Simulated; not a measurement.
# Ga: candidate structures, part 3 of 3

Aim: relax 2 candidate structures of Ga by the same steps and rank them by energy.

DFT PBEsol, scalar-relativistic, plane waves, PAW. The steps go on from the part before.

**8. The relaxation (candidate B)**

Contents of input.yaml:

```yaml
crystal:
  lattice:
    - [0.0, 2.8692582228, 2.8692582228]
    - [2.8692582228, 0.0, 2.8692582228]
    - [2.8692582228, 2.8692582228, 0.0]
  atoms:
    - { symbol: Ga, position: [0.0, 0.0, 0.0] }
    - { symbol: Ga, position: [0.25, 0.25, 0.25] }
basis:
  ecutwfc: 420
kpoints:
  mp_grid: { grid: [16, 16, 16] }
hamiltonian:
  xc: pbesol
scf:
  occupations: { method: gaussian, width: 0.1 }
output:
  forces: true
  stress: true
  eigenvalues: true
relax:
  adjacent_minimum: "off"
  f_tol: 0.01
  max_steps: 80
  cell: { stress_tol: 0.05 }
```

Log:

```text
Warning: RAYON_NUM_THREADS=1 ignored (pool sized by the plan → 1); use --threads N
Engine: dft, aarch64-unknown-linux-gnu
Pseudopotentials: kind: paw
Pseudopotential: Ga, paw, valence charge 13, recommended cutoff 420 eV (normal), Ga.paw
Functional definition: PBEsol
  exchange = pbesol_x
  correlation = pbesol_c
Crystal: 2 atoms, lattice volume = 47.243 Å³
Basis set: ecut = 420 eV, 941 PW (Γ), exchange–correlation on 60×60×60 points (8 copies of the dense FFT grid, shifted against one another)
Bands: 17, of which v1, the nominal top of the filled ones, is band 13 counted from 1 (12 counted from 0)
Symmetry: 48 space group operations
Space group: Fd-3m (ITA 227), of the structure as read, at distance tolerance 3.6e-5 Å
k-points: 145 of 4096
Non-local potential: Ga, projectors of the file, l = 0: 2, l = 1: 2, l = 2: 3, l = 3: 1
PAW form: soft (Blöchl's): semilocal exchange-correlation on the pseudo side does not see the compensation charge
PAW frozen core: Ga, regenerated for the run's functional, and the local potential with it (the file was generated under x = pbe(κ = 0.804, μ = 0.2195149727645171), c = pbe(β = 0.06672455060314922))
PAW one-centre angular grid: Ga, 590 points (default); XC on 64 Gauss nodes
Initial density: superposition of atomic densities (neutral atoms: chi_scale 0, normalization atom), corrected by the library's trained network
Initial wavefunctions: pseudopotential atomic-orbital guess
Functional: x = pbesol(κ = 0.804, μ = 0.12345679012345678), c = pbesol(β = 0.046)
SCF iter   1: F=—  HF=-7485.730932 eV  |F-HF|=—  |Δ(HF+E_count)|=         —  Δρ=1.42e-3  dr2=7.58e-4  ethr=1.77e-3  ⟨swp⟩=5.1  Hψ=11523  notcnv=0
preconditioner: auto → LDOS  [metal: Δε(μ)=0.008 eV  Ē_g=16.764 eV  σ=0.100 eV  W_gap=0.04  n_scr=14 (ndim 8)  ℏωp=27.5 eV  f_vac=0.031  D(μ)=1.23/eV (n_scr^D=8)  β→1.0]
SCF iter   2: F=—  HF=-7485.730749 eV  |F-HF|=—  |Δ(HF+E_count)|=   1.83e-4  Δρ=8.22e-4  dr2=1.95e-4  ethr=2.92e-6  ⟨swp⟩=2.0  Hψ=5498  notcnv=0
SCF iter   3: F=—  HF=-7485.730787 eV  |F-HF|=—  |Δ(HF+E_count)|=   3.86e-5  Δρ=4.79e-4  dr2=5.69e-5  ethr=7.51e-7  ⟨swp⟩=2.0  Hψ=4293  notcnv=0
SCF iter   4: F=—  HF=-7485.730728 eV  |F-HF|=—  |Δ(HF+E_count)|=   5.92e-5  Δρ=7.79e-5  dr2=2.97e-6  ethr=2.19e-7  ⟨swp⟩=2.0  Hψ=4292  notcnv=0
SCF iter   5: F=—  HF=-7485.730726 eV  |F-HF|=—  |Δ(HF+E_count)|=   1.92e-6  Δρ=2.11e-5  dr2=3.42e-7  ethr=1.14e-8  ⟨swp⟩=2.0  Hψ=4284  notcnv=0
SCF iter   6: F=-7485.730726 eV  HF=-7485.730726 eV  |F-HF|=1.22e-8  |Δ(HF+E_count)|=   1.45e-7  Δρ=4.01e-6  dr2=1.27e-8  ethr=3.85e-10  ⟨swp⟩=5.7  Hψ=10946  notcnv=0
SCF 1 converged in 6 iterations: F = -7485.730726 eV  dr2 = 1.27e-8
relax step   1: F+E_penalty+E_count = -7485.73072583 eV  Δ(F+E_penalty+E_count) = +0.000e0 eV  max|allowed force component| = 4.626e-18 eV/Å  Δτ_max = 0.0000 Å  P = +0.361 GPa  Ω = 47.243 Å³  (6 SCF iters, dr2 threshold 1.00e-7 eV, accepted)
Crystal: 2 atoms, lattice volume = 47.475 Å³
Initial density: handed on by an earlier stage of this run
Initial wavefunctions: those handed on with the density
iter 1 solved again at ethr=5.69e-8 eV; its pass at ethr=3.10e-3 eV (dr2=1.48e-5 eV) is discarded
SCF iter   1: F=—  HF=-7485.731046 eV  |F-HF|=—  |Δ(HF+E_count)|=         —  Δρ=1.71e-4  dr2=1.01e-5  ethr=5.69e-8  ⟨swp⟩=2.0  Hψ=13335  notcnv=0
preconditioner: auto → LDOS  [metal: Δε(μ)=0.008 eV  Ē_g=16.748 eV  σ=0.100 eV  W_gap=0.04  n_scr=14 (ndim 8)  ℏωp=27.5 eV  f_vac=0.018  D(μ)=1.23/eV (n_scr^D=8)  β→1.0]
SCF iter   2: F=—  HF=-7485.731047 eV  |F-HF|=—  |Δ(HF+E_count)|=   1.33e-6  Δρ=1.19e-4  dr2=4.09e-6  ethr=3.89e-8  ⟨swp⟩=2.0  Hψ=4334  notcnv=0
SCF iter   3: F=—  HF=-7485.731045 eV  |F-HF|=—  |Δ(HF+E_count)|=   2.60e-6  Δρ=4.13e-5  dr2=4.82e-7  ethr=1.57e-8  ⟨swp⟩=2.0  Hψ=4335  notcnv=0
SCF iter   4: F=-7485.731044 eV  HF=-7485.731044 eV  |F-HF|=2.13e-8  |Δ(HF+E_count)|=   4.09e-7  Δρ=9.26e-6  dr2=4.13e-8  ethr=7.69e-10  ⟨swp⟩=5.0  Hψ=11232  notcnv=0
SCF 2 converged in 4 iterations: F = -7485.731044 eV  dr2 = 4.13e-8
relax step   2: F+E_penalty+E_count = -7485.73104418 eV  Δ(F+E_penalty+E_count) = -3.183e-4 eV  max|allowed force component| = 8.327e-17 eV/Å  Δτ_max = 0.0000 Å  P = +0.140 GPa  Ω = 47.475 Å³  energy of the carried Pulay correction = -4.407e-5 eV  (4 SCF iters, dr2 threshold 2.00e-7 eV, accepted)
Crystal: 2 atoms, lattice volume = 47.624 Å³
iter 1 solved again at ethr=2.63e-8 eV; its pass at ethr=3.10e-3 eV (dr2=6.84e-6 eV) is discarded
SCF iter   1: F=—  HF=-7485.731083 eV  |F-HF|=—  |Δ(HF+E_count)|=         —  Δρ=1.15e-4  dr2=4.61e-6  ethr=2.63e-8  ⟨swp⟩=2.0  Hψ=13378  notcnv=0
preconditioner: auto → LDOS  [metal: Δε(μ)=0.008 eV  Ē_g=16.734 eV  σ=0.100 eV  W_gap=0.04  n_scr=14 (ndim 8)  ℏωp=27.4 eV  f_vac=0.019  D(μ)=1.24/eV (n_scr^D=8)  β→1.0]
SCF iter   2: F=—  HF=-7485.731084 eV  |F-HF|=—  |Δ(HF+E_count)|=   1.01e-6  Δρ=8.86e-5  dr2=2.28e-6  ethr=1.77e-8  ⟨swp⟩=2.0  Hψ=4334  notcnv=0
SCF iter   3: F=—  HF=-7485.731082 eV  |F-HF|=—  |Δ(HF+E_count)|=   1.65e-6  Δρ=2.57e-5  dr2=2.07e-7  ethr=8.75e-9  ⟨swp⟩=2.0  Hψ=4334  notcnv=0
SCF iter   4: F=-7485.731082 eV  HF=-7485.731082 eV  |F-HF|=1.53e-9  |Δ(HF+E_count)|=   1.37e-7  Δρ=5.29e-6  dr2=1.80e-8  ethr=1.89e-10  ⟨swp⟩=5.0  Hψ=11186  notcnv=0
SCF 3 converged in 4 iterations: F = -7485.731082 eV  dr2 = 1.80e-8
relax step   3: F+E_penalty+E_count = -7485.73108186 eV  Δ(F+E_penalty+E_count) = -3.768e-5 eV  max|allowed force component| = 1.295e-16 eV/Å  Δτ_max = 0.0000 Å  P = +0.002 GPa  Ω = 47.624 Å³  energy of the carried Pulay correction = -7.222e-5 eV  (4 SCF iters, dr2 threshold 4.92e-8 eV, accepted)
Initial wavefunctions: pseudopotential atomic-orbital guess (no wavefunctions were taken with the density)
iter 1 solved again at ethr=4.34e-7 eV; its pass at ethr=3.10e-3 eV (dr2=1.13e-4 eV) is discarded
SCF iter   1: F=—  HF=-7485.731154 eV  |F-HF|=—  |Δ(HF+E_count)|=         —  Δρ=1.03e-5  dr2=3.27e-8  ethr=4.34e-7  ⟨swp⟩=2.3  Hψ=16595  notcnv=0
eigensolver tolerance schedule: the retry pair's looser diagonalisation over-reported the residual by 3444.68 of it (diagonalisation noise at 0.93 of the residual, at the tolerance the schedule requests for it); recorded, not acted on — ethr = c·dr2/N_el stays at c = 1.0e-1
preconditioner: auto → LDOS  [metal: Δε(μ)=0.008 eV  Ē_g=16.732 eV  σ=0.100 eV  W_gap=0.04  n_scr=14 (ndim 8)  ℏωp=27.4 eV  f_vac=0.018  D(μ)=1.24/eV (n_scr^D=8)  β→1.0]
SCF iter   2: F=—  HF=-7485.731154 eV  |F-HF|=—  |Δ(HF+E_count)|=   3.78e-7  Δρ=5.66e-6  dr2=7.25e-9  ethr=1.26e-10  ⟨swp⟩=2.1  Hψ=4360  notcnv=0
SCF iter   3: F=—  HF=-7485.731154 eV  |F-HF|=—  |Δ(HF+E_count)|=  5.18e-10  Δρ=5.04e-6  dr2=7.50e-9  ethr=2.79e-11  ⟨swp⟩=2.0  Hψ=4338  notcnv=0
SCF iter   4: F=—  HF=-7485.731154 eV  |F-HF|=—  |Δ(HF+E_count)|=   7.50e-9  Δρ=1.31e-6  dr2=6.64e-10  ethr=2.79e-11  ⟨swp⟩=2.0  Hψ=3935  notcnv=0
SCF iter   5: F=—  HF=-7485.731154 eV  |F-HF|=—  |Δ(HF+E_count)|=  5.38e-10  Δρ=2.13e-7  dr2=1.55e-11  ethr=1.00e-12  ⟨swp⟩=4.1  Hψ=12819  notcnv=0
SCF iter   6: F=-7485.731154 eV  HF=-7485.731154 eV  |F-HF|=0.00e0  |Δ(HF+E_count)|=  1.18e-11  Δρ=1.81e-8  dr2=1.21e-13  ethr=1.00e-12  ⟨swp⟩=5.0  Hψ=10457  notcnv=0
SCF 4 converged in 6 iterations: F = -7485.731154 eV  dr2 = 1.21e-13
relax step   4: F+E_penalty+E_count = -7485.73115403 eV  Δ(F+E_penalty+E_count) = -7.217e-5 eV  max|allowed force component| = 1.850e-16 eV/Å  Δτ_max = 0.0000 Å  P = +0.001 GPa  Ω = 47.624 Å³  stress off target by 1.31e-3 GPa  SCF on the basis re-selected at this cell (its energy is not comparable with the rows above)  (6 SCF iters)
basis re-selected at this cell: Δ(F+E_penalty+E_count) = -7.217e-5 eV, ΔP = -0.000 GPa vs the last step (what re-selecting the basis moved, of the pressure what is left beyond the Pulay correction that the steps carried, after the strain that the cell walked since its last selection, with what the two solves' SCF thresholds leave and, on support functions, any second-order correction that the steps lacked; it is no measure of the basis error at this ecutwfc). This SCF's stress stands 1.31e-3 GPa from its target on what of the cell is left free (relax.cell.stress_tol is 5.00e-2 GPa) and its largest allowed force component is 1.85e-16 eV/Å (relax.f_tol is 1.00e-2 eV/Å): within both
SCF converged after 6 iterations
Free energy (F): -7485.731154 eV
Harris-Foulkes:  -7485.731154 eV  (|F-HF|=0.00e0)
Internal energy: -7485.724975 eV  (E = F + TS)
E sigma→0 (E₀):  -7485.728064 eV
Entropy (-TS):   -0.006179 eV (-3.090 meV/atom)
Fermi energy:    6.130407 eV
--- Per-component energies (eV) ---
  E_band       = -154.763682
  E_kinetic    = 229.924287
  E_local      = -4207.383006  (includes V_loc(G=0)·N_el)
  E_nonlocal   = 845.533063
  E_hartree    = 1951.166662
  E_xc         = -137.335563
  E_vxc        = -116.198966  (∫ρ·V_xc dr)
  E_paw        = -3891.076646  (= ΣΔE_a)
  E_vpaw       = -808.972212  (= ΣTr[D̂ρ^β])
  E_aug_tail   = -0.000201  (compensation charges beyond the density's cutoff)
  E_ewald      = -2278.279527
  E_core_change = 1.725956  (= ΣΔE_core)
  E_smearing   = -0.006179  (= −TS)
  E_closure    = -0.000000  (closes the sum)
  Σ components = -7485.731154   (vs F -7485.731154, Δ=0.00e0)
--- Forces (eV/Å), atoms counted from 1 ---
  atom   1  Ga    -0.00000000    -0.00000000    -0.00000000
  atom   2  Ga     0.00000000     0.00000000     0.00000000
  max |Σ_I F_I| component: 5.55e-17 eV/Å
--- Stress (GPa, compression-positive) ---
        0.001308       0.000000       0.000000
        0.000000       0.001308      -0.000000
        0.000000       0.000000       0.001308
  P = ⅓ Tr σ = 0.0013 GPa (0.013 kbar)
--- Band table (eV; the first three rows and the last of 145) ---
  k-point 0: bands = ["-8.6172", "-8.6172", "-8.6172", "-8.5707", "-8.5707", "-8.2192", "-8.2192", "-8.2192", "-8.1534", "-8.1534", "-3.5054", "9.0655", "9.0655", "9.0655", "10.2002", "11.1007", "11.1007"]
  k-point 1: bands = ["-8.6227", "-8.6227", "-8.6163", "-8.5632", "-8.5632", "-8.2221", "-8.2221", "-8.2210", "-8.1512", "-8.1512", "-3.4556", "8.2326", "8.9409", "8.9409", "10.4897", "11.2568", "11.2568"]
  k-point 2: bands = ["-8.6330", "-8.6330", "-8.6139", "-8.5477", "-8.5477", "-8.2292", "-8.2292", "-8.2261", "-8.1461", "-8.1461", "-3.3068", "6.9666", "8.6589", "8.6589", "10.3385", "11.6109", "11.6109"]
  k-point 144: bands = ["-8.6933", "-8.6933", "-8.4775", "-8.4775", "-8.3803", "-8.3803", "-8.3195", "-8.3195", "-8.0826", "-8.0826", "0.7248", "0.7248", "4.5694", "4.5694", "12.8172", "12.8172", "13.0984"]
--- Relaxed structure (3 steps of the walk, 3 accepted, 1 SCFs on fresh bases) ---
  F+E_penalty+E_count = -7485.73115403 eV   max|allowed force component| = 1.850e-16 eV/Å   (the final SCF, on the basis selected at the relaxed cell)
  cell:  # Å, volume = 47.6241 Å³
    - [1.343904373676212e-33, 2.876949211323339, 2.876949211323339]
    - [2.876949211323339, 1.5349808249097964e-33, 2.876949211323339]
    - [2.876949211323339, 2.876949211323339, 2.929838918914964e-34]
  atoms:
    - { symbol: Ga, position: [-5.829555812156163e-35, 1.025197746275739e-34, 1.2681687381467154e-34] }
    - { symbol: Ga, position: [0.25, 0.25, 0.25] }
```

Run time: 48 s. Hardware: 1 thread of an Arm CPU, shared host; peak memory 0.46 GiB.

Relaxation path:

```csv
step,E - E(step 1) (eV/cell),largest force component (eV/Å),pressure (GPa),volume (Å³)
1,0.0000,0.0000,0.36,47.24
2,-0.0003,0.0000,0.14,47.48
3,-0.0004,0.0000,0.00,47.62
4,-0.0004,0.0000,0.00,47.62
```

Step 1 is the start. Step 4 repeats the geometry before it on a plane-wave basis chosen anew for that cell, so its energy need not be comparable with the rows above.

Lengths and angles in the start's conventional setting:

|  | before | after | change |
| --- | --- | --- | --- |
| a (Å) | 5.739 | 5.754 | +0.3 % |
| b (Å) | 5.739 | 5.754 | +0.3 % |
| c (Å) | 5.739 | 5.754 | +0.3 % |
| volume (Å³/atom) | 23.62 | 23.81 | +0.8 % |
| shortest distance (Å) | 2.485 | 2.492 | +0.3 % |
| space group (0.01 Å) | Fd-3m | Fd-3m | same |

The run keeps the 48 symmetry operations of the start, so it could not have lowered the symmetry.

**9. Ranking**

What follows sums up all 3 parts.

```
candidate                              start  space group at the end  atoms  volume (Å³/atom)  energy above the lowest (meV/atom)  gap on the mesh (eV)
        A  beta-tin type (I4_1/amd, No. 141)                I4_1/amd      2             18.38                                 0.0                  0.00
        B      diamond type (Fd-3m, No. 227)                   Fd-3m      2             23.81                               278.7                  0.00
```

What this shows: A (I4_1/amd) is lowest, 279 meV/atom under B. The ranking holds among these candidates alone.
